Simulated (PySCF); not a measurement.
# How the numerical set-up moves the result for At²⁺ (quartet)

Which parts of the numerical set-up matter for At²⁺ (quartet)? Each run edits the base script.

Method: each script names its method and basis; program: PySCF 2.14.0.

2 further runs of the same task are left out: 1 for a known fault of the program, 1 that didn't finish.

### 1 The atom

At²⁺ (quartet): 1 atom, charge 2, spin multiplicity 4.

### 2 The base run

The input, input.py:

```python
from pyscf import gto, scf, mp

mol = gto.M(
    atom='At 0 0 0',
    basis='def2-svpd',
    ecp={'At': 'def2-svpd'},
    charge=2,
    spin=3,
    verbose=4,
)
mf = scf.UHF(mol)
mf.kernel()
mp.MP2(mf, frozen=4).kernel()
mf.dip_moment()
print('orbital energies (hartree):', [e[max(0, n-3):n+3].round(4) for e, n in zip(mf.mo_energy, mol.nelec)])
```

Run with:

```bash
OMP_NUM_THREADS=1 python input.py
```

Its log is not repeated here.

In short: E(SCF) = -260.412991 Eh, 7 cycles, E(MP2) − E(SCF) = -0.05306 Eh, ⟨S²⟩ = 3.753.

The quartet is typed in the script; nothing here shows that it is the ground state.

### 3 Cc-pvtz-dk (core potential off, X2C on)

Variant 1 changes basis set: def2-svpd → cc-pvtz-dk; core potential: on → off; spin-free X2C: off → on; frozen orbitals: 4 → 34. The core potential changes with it: totals don't compare.

The input, input.py:

```python
from pyscf import gto, scf, mp

mol = gto.M(
    atom='At 0 0 0',
    basis='cc-pvtz-dk',
    charge=2,
    spin=3,
    verbose=4,
)
mf = scf.UHF(mol)
mf = mf.sfx2c1e()
mf.kernel()
mp.MP2(mf, frozen=34).kernel()
mf.dip_moment()
print('orbital energies (hartree):', [e[max(0, n-3):n+3].round(4) for e, n in zip(mf.mo_energy, mol.nelec)])
```

Run with:

```bash
OMP_NUM_THREADS=1 python input.py
```

What it wrote:

```text
PySCF version 2.14.0

[INPUT] verbose = 4
[INPUT] num. atoms = 1
[INPUT] num. electrons = 83
[INPUT] charge = 2
[INPUT] spin (= nelec alpha-beta = 2S) = 3
[INPUT] symmetry False subgroup None
[INPUT] Mole.unit = angstrom
[INPUT] Symbol           X                Y                Z      unit          X                Y                Z       unit  Magmom
[INPUT]  1 At     0.000000000000   0.000000000000   0.000000000000 AA    0.000000000000   0.000000000000   0.000000000000 Bohr   0.0

nuclear repulsion = 0
number of shells = 4
number of NR pGTOs = 298
number of NR cGTOs = 68
basis = cc-pvtz-dk
ecp = {}

******** <class 'pyscf.x2c.sfx2c1e.sfX2C1eUHF'> ********
method = sfX2C1eUHF
initial guess = minao
damping factor = 0
level_shift factor = 0
DIIS = <class 'pyscf.scf.diis.CDIIS'>
diis_start_cycle = 1
diis_space = 8
diis_damp = 0
SCF conv_tol = 1e-09
SCF conv_tol_grad = None
SCF max_cycles = 50
direct_scf = True
direct_scf_tol = 1e-13
number electrons alpha = 43  beta = 40

******** <class 'pyscf.x2c.sfx2c1e.SpinFreeX2CHelper'> ********
approx = 1e
xuncontract = 1
Set gradient conv threshold to 3.16228e-05
init E= -22873.3433222492
[... the frontier-level lines of each cycle are left out ...]

cycle= 1 E= -22872.4517693758  delta_E= 0.892  |g|= 0.343  |ddm|= 1.34
cycle= 2 E= -22872.5402209259  delta_E= -0.0885  |g|= 0.142  |ddm|= 1.51
cycle= 3 E= -22872.5458668232  delta_E= -0.00565  |g|= 0.025  |ddm|= 0.556
cycle= 4 E= -22872.5464607945  delta_E= -0.000594  |g|= 0.00423  |ddm|= 0.24
cycle= 5 E= -22872.5464739403  delta_E= -1.31e-05  |g|= 0.000585  |ddm|= 0.0249
cycle= 6 E= -22872.5464741883  delta_E= -2.48e-07  |g|= 5.95e-05  |ddm|= 0.00217
cycle= 7 E= -22872.5464741909  delta_E= -2.56e-09  |g|= 3.23e-06  |ddm|= 0.000455
cycle= 8 E= -22872.5464741909  delta_E= 1.46e-11  |g|= 3.28e-07  |ddm|= 1.9e-05
Extra cycle  E= -22872.5464741909  delta_E=    0  |g|= 8.44e-08  |ddm|= 9.2e-07
converged SCF energy = -22872.5464741909  <S^2> = 3.7538697  2S+1 = 4.0019344

******** <class 'pyscf.mp.ump2.UMP2'> ********
nocc = (np.int64(9), np.int64(6)), nmo = (34, 34)
frozen orbitals 34
E(UMP2) = -22872.6832796861  E_corr = -0.136805495216571
E(SCS-UMP2) = -22872.669549729  E_corr = -0.123075538101366
E_corr(same-spin) = -0.0474127571059833
E_corr(oppo-spin) = -0.0893927381105875
Dipole moment(X, Y, Z, Debye):  0.00000,  0.00000, -0.00000
orbital energies (hartree): [array([-1.0531, -1.0531, -1.0531, -0.2632, -0.2024, -0.2024]), array([-2.5093, -2.5093, -1.4234, -0.5904, -0.5904, -0.5904])]
```

Wall time 37 s (1 thread of Intel Xeon Platinum 8488C, shared host); peak memory 0.17 GiB.

Outcome: E(SCF) = -22872.546474 Eh, 8 cycles, E(MP2) − E(SCF) = -0.13681 Eh, ⟨S²⟩ = 3.754.

### 4 Jorge-dzp (core potential off)

Variant 2 changes basis set: def2-svpd → jorge-dzp; core potential: on → off; frozen orbitals: 4 → 34. The core potential changes with it: totals don't compare.

Edit input.py of step 2 so:

```diff
@@ -4,4 +4,3 @@
     atom='At 0 0 0',
-    basis='def2-svpd',
-    ecp={'At': 'def2-svpd'},
+    basis='jorge-dzp',
     charge=2,
@@ -12,3 +11,3 @@
 mf.kernel()
-mp.MP2(mf, frozen=4).kernel()
+mp.MP2(mf, frozen=34).kernel()
 mf.dip_moment()
```

Run with:

```bash
OMP_NUM_THREADS=1 python input.py
```

What it wrote:

```text
PySCF version 2.14.0

[INPUT] verbose = 4
[INPUT] num. atoms = 1
[INPUT] num. electrons = 83
[INPUT] charge = 2
[INPUT] spin (= nelec alpha-beta = 2S) = 3
[INPUT] symmetry False subgroup None
[INPUT] Mole.unit = angstrom
[INPUT] Symbol           X                Y                Z      unit          X                Y                Z       unit  Magmom
[INPUT]  1 At     0.000000000000   0.000000000000   0.000000000000 AA    0.000000000000   0.000000000000   0.000000000000 Bohr   0.0

nuclear repulsion = 0
number of shells = 21
number of NR pGTOs = 148
number of NR cGTOs = 63
basis = jorge-dzp
ecp = {}

******** <class 'pyscf.scf.uhf.UHF'> ********
method = UHF
initial guess = minao
damping factor = 0
level_shift factor = 0
DIIS = <class 'pyscf.scf.diis.CDIIS'>
diis_start_cycle = 1
diis_space = 8
diis_damp = 0
SCF conv_tol = 1e-09
SCF conv_tol_grad = None
SCF max_cycles = 50
direct_scf = True
direct_scf_tol = 1e-13
number electrons alpha = 43  beta = 40
Set gradient conv threshold to 3.16228e-05
init E= -20025.7903695014
[... the frontier-level lines of each cycle are left out ...]

cycle= 1 E= -21251.1525636327  delta_E= -1.23e+03  |g|= 5.25  |ddm|=  5.2
cycle= 2 E= -21251.2484027179  delta_E= -0.0958  |g|= 0.166  |ddm|= 0.618
cycle= 3 E= -21251.2499923294  delta_E= -0.00159  |g|= 0.0133  |ddm|= 0.13
cycle= 4 E= -21251.2501241821  delta_E= -0.000132  |g|= 0.0042  |ddm|= 0.052
cycle= 5 E= -21251.250138159  delta_E= -1.4e-05  |g|= 0.000974  |ddm|= 0.0244
cycle= 6 E= -21251.2501388589  delta_E= -7e-07  |g|= 9.54e-05  |ddm|= 0.00697
cycle= 7 E= -21251.2501388676  delta_E= -8.73e-09  |g|= 2.42e-06  |ddm|= 0.00107
cycle= 8 E= -21251.2501388676  delta_E= -1.46e-11  |g|= 3.23e-07  |ddm|= 1.32e-05
Extra cycle  E= -21251.2501388677  delta_E= -7.28e-12  |g|= 7.67e-08  |ddm|= 1.39e-06
converged SCF energy = -21251.2501388677  <S^2> = 3.7505721  2S+1 = 4.000286

******** <class 'pyscf.mp.ump2.UMP2'> ********
nocc = (np.int64(9), np.int64(6)), nmo = (29, 29)
frozen orbitals 34
E(UMP2) = -21251.5621250757  E_corr = -0.311986208077615
E(SCS-UMP2) = -21251.5195560078  E_corr = -0.269417140117612
E_corr(same-spin) = -0.121114972587145
E_corr(oppo-spin) = -0.19087123549047

WARN: System has nonzero charge 2; the dipole moment is origin-dependent.
Location of origin: [0. 0. 0.]

Dipole moment(X, Y, Z, Debye):  0.00000,  0.00000,  0.00000
orbital energies (hartree): [array([-1.0386, -1.0386, -1.0386, -0.069 , -0.0656, -0.0656]), array([-2.5958, -2.5958, -1.2243, -0.5903, -0.5903, -0.5903])]
```

Wall time 2.1 s (1 thread of Intel Xeon Platinum 8488C, shared host).

Outcome: E(SCF) = -21251.250139 Eh, 8 cycles, E(MP2) − E(SCF) = -0.31199 Eh, ⟨S²⟩ = 3.751.

No relativity is included for the heavy element.

### 5 X2c-svpall (core potential off, X2C on)

Variant 3 changes basis set: def2-svpd → x2c-svpall; core potential: on → off; spin-free X2C: off → on; frozen orbitals: 4 → 34. The core potential changes with it: totals don't compare.

The input, input.py:

```python
from pyscf import gto, scf, mp

mol = gto.M(
    atom='At 0 0 0',
    basis='x2c-svpall',
    charge=2,
    spin=3,
    verbose=4,
)
mf = scf.UHF(mol)
mf = mf.sfx2c1e()
mf.kernel()
mp.MP2(mf, frozen=34).kernel()
mf.dip_moment()
print('orbital energies (hartree):', [e[max(0, n-3):n+3].round(4) for e, n in zip(mf.mo_energy, mol.nelec)])
```

Run with:

```bash
OMP_NUM_THREADS=1 python input.py
```

What it wrote:

```text
PySCF version 2.14.0

[INPUT] verbose = 4
[INPUT] num. atoms = 1
[INPUT] num. electrons = 83
[INPUT] charge = 2
[INPUT] spin (= nelec alpha-beta = 2S) = 3
[INPUT] symmetry False subgroup None
[INPUT] Mole.unit = angstrom
[INPUT] Symbol           X                Y                Z      unit          X                Y                Z       unit  Magmom
[INPUT]  1 At     0.000000000000   0.000000000000   0.000000000000 AA    0.000000000000   0.000000000000   0.000000000000 Bohr   0.0

nuclear repulsion = 0
number of shells = 4
number of NR pGTOs = 182
number of NR cGTOs = 62
basis = x2c-svpall
ecp = {}

******** <class 'pyscf.x2c.sfx2c1e.sfX2C1eUHF'> ********
method = sfX2C1eUHF
initial guess = minao
damping factor = 0
level_shift factor = 0
DIIS = <class 'pyscf.scf.diis.CDIIS'>
diis_start_cycle = 1
diis_space = 8
diis_damp = 0
SCF conv_tol = 1e-09
SCF conv_tol_grad = None
SCF max_cycles = 50
direct_scf = True
direct_scf_tol = 1e-13
number electrons alpha = 43  beta = 40

******** <class 'pyscf.x2c.sfx2c1e.SpinFreeX2CHelper'> ********
approx = 1e
xuncontract = 1
Set gradient conv threshold to 3.16228e-05
init E= -22870.8951415564
[... the frontier-level lines of each cycle are left out ...]

cycle= 1 E= -22870.413315262  delta_E= 0.482  |g|= 0.319  |ddm|= 1.43
cycle= 2 E= -22870.480913685  delta_E= -0.0676  |g|= 0.113  |ddm|= 1.12
cycle= 3 E= -22870.4835602309  delta_E= -0.00265  |g|= 0.0204  |ddm|= 0.101
cycle= 4 E= -22870.4837637659  delta_E= -0.000204  |g|= 0.00376  |ddm|= 0.0429
cycle= 5 E= -22870.4837736484  delta_E= -9.88e-06  |g|= 0.000499  |ddm|= 0.0123
cycle= 6 E= -22870.483773861  delta_E= -2.13e-07  |g|= 6.53e-05  |ddm|= 0.00294
cycle= 7 E= -22870.4837738652  delta_E= -4.22e-09  |g|= 3.78e-06  |ddm|= 0.000531
cycle= 8 E= -22870.4837738652  delta_E= -2.18e-11  |g|= 1.4e-07  |ddm|= 2.71e-05
Extra cycle  E= -22870.4837738652  delta_E= -3.64e-12  |g|= 2.87e-08  |ddm|= 3.68e-07
converged SCF energy = -22870.4837738652  <S^2> = 3.7532218  2S+1 = 4.0016106

******** <class 'pyscf.mp.ump2.UMP2'> ********
nocc = (np.int64(9), np.int64(6)), nmo = (28, 28)
frozen orbitals 34
E(UMP2) = -22870.8051124181  E_corr = -0.321338552911128
E(SCS-UMP2) = -22870.760825123  E_corr = -0.277051257802026
E_corr(same-spin) = -0.125255775797686
E_corr(oppo-spin) = -0.196082777113442
Dipole moment(X, Y, Z, Debye): -0.00000, -0.00000, -0.00000
orbital energies (hartree): [array([-1.0525, -1.0525, -1.0525, -0.1266, -0.1266, -0.1266]), array([-2.5014, -2.5014, -1.4271, -0.5955, -0.5955, -0.5955])]
```

Wall time 4.1 s (1 thread of Intel Xeon Platinum 8488C, shared host).

Outcome: E(SCF) = -22870.483774 Eh, 8 cycles, E(MP2) − E(SCF) = -0.32134 Eh, ⟨S²⟩ = 3.753.

### 6 Cartesian functions on

Variant 4 changes Cartesian functions: off → on.

Edit input.py of step 2 so:

```diff
@@ -8,2 +8,3 @@
     spin=3,
+    cart=True,
     verbose=4,
```

Run with:

```bash
OMP_NUM_THREADS=1 python input.py
```

What it wrote:

```text
PySCF version 2.14.0

[INPUT] verbose = 4
[INPUT] num. atoms = 1
[INPUT] num. electrons = 23
[INPUT] charge = 2
[INPUT] spin (= nelec alpha-beta = 2S) = 3
[INPUT] symmetry False subgroup None
[INPUT] Mole.unit = angstrom
[INPUT] Cartesian GTO integrals (6d 10f)
[INPUT] Symbol           X                Y                Z      unit          X                Y                Z       unit  Magmom
[INPUT]  1 At     0.000000000000   0.000000000000   0.000000000000 AA    0.000000000000   0.000000000000   0.000000000000 Bohr   0.0

nuclear repulsion = 0
number of shells = 13
number of NR pGTOs = 77
number of NR cGTOs = 38
basis = def2-svpd
ecp = {'At': 'def2-svpd'}

******** <class 'pyscf.scf.uhf.UHF'> ********
method = UHF
initial guess = minao
damping factor = 0
level_shift factor = 0
DIIS = <class 'pyscf.scf.diis.CDIIS'>
diis_start_cycle = 1
diis_space = 8
diis_damp = 0
SCF conv_tol = 1e-09
SCF conv_tol_grad = None
SCF max_cycles = 50
direct_scf = True
direct_scf_tol = 1e-13
number electrons alpha = 13  beta = 10
Set gradient conv threshold to 3.16228e-05
init E= -226.492169428829
[... the frontier-level lines of each cycle are left out ...]

cycle= 1 E= -260.192983162043  delta_E= -33.7  |g|= 1.04  |ddm|= 12.4
cycle= 2 E= -260.408552127104  delta_E= -0.216  |g|= 0.176  |ddm|= 1.58
cycle= 3 E= -260.413400209263  delta_E= -0.00485  |g|= 0.0111  |ddm|= 0.18
cycle= 4 E= -260.413445748757  delta_E= -4.55e-05  |g|= 0.00145  |ddm|= 0.0216
cycle= 5 E= -260.41344731578  delta_E= -1.57e-06  |g|= 0.000152  |ddm|= 0.00578
cycle= 6 E= -260.413447334679  delta_E= -1.89e-08  |g|= 2.12e-05  |ddm|= 0.000625
cycle= 7 E= -260.413447335096  delta_E= -4.17e-10  |g|= 8.85e-07  |ddm|= 9.37e-05
Extra cycle  E= -260.413447335096  delta_E= -7.39e-13  |g|= 2.35e-07  |ddm|= 3.1e-06
converged SCF energy = -260.413447335096  <S^2> = 3.7531803  2S+1 = 4.0015898

******** <class 'pyscf.mp.ump2.UMP2'> ********
nocc = (np.int64(9), np.int64(6)), nmo = (34, 34)
frozen orbitals 4
E(UMP2) = -260.469639028968  E_corr = -0.0561916938717678
E(SCS-UMP2) = -260.465359117232  E_corr = -0.0519117821351935
E_corr(same-spin) = -0.0179056736664553
E_corr(oppo-spin) = -0.0382860202053125

WARN: System has nonzero charge 2; the dipole moment is origin-dependent.
Location of origin: [0. 0. 0.]

Dipole moment(X, Y, Z, Debye): -0.00000, -0.00000, -0.00000
orbital energies (hartree): [array([-1.0515, -1.0515, -1.0515, -0.3183, -0.2693, -0.2693]), array([-2.5029, -2.5029, -1.4221, -0.5904, -0.5904, -0.5904])]
```

Wall time 0.96 s (1 thread of Intel Xeon Platinum 8488C, shared host).

Result: E(SCF) = -260.413447 Eh (-0.0124 eV from the base), 7 cycles, E(MP2) − E(SCF) = -0.05619 Eh, ⟨S²⟩ = 3.753.

### 7 Side by side

| run | E(SCF) (hartree) | from base (eV) | cycles | gap, α spin (eV) | functions | after the SCF |
| --- | --- | --- | --- | --- | --- | --- |
| base | -260.412991 | 0 | 7 | 19.95 | 35 | MP2 correlation -1.444 eV, core frozen |
| cc-pvtz-dk (core potential off, X2C on) | -22872.546474 | not comparable | 8 | 21.49 | 68 | MP2 correlation -3.723 eV, core frozen |
| jorge-dzp (core potential off) | -21251.250139 | not comparable | 8 | 26.38 | 63 | MP2 correlation -8.490 eV, core frozen |
| x2c-svpall (core potential off, X2C on) | -22870.483774 | not comparable | 8 | 25.20 | 62 | MP2 correlation -8.744 eV, core frozen |
| Cartesian functions on | -260.413447 | -0.0124 | 7 | 19.95 | 38 | MP2 correlation -1.529 eV, core frozen |

Wall time on 1 thread of Intel Xeon Platinum 8488C, shared host, start-up included: base 1.2 s; cc-pvtz-dk (core potential off, X2C on) 37 s; jorge-dzp (core potential off) 2.1 s; x2c-svpall (core potential off, X2C on) 4.1 s; Cartesian functions on 0.96 s.

In words: The dearest run is “cc-pvtz-dk (core potential off, X2C on)”, at 37 s against 1.2 s.
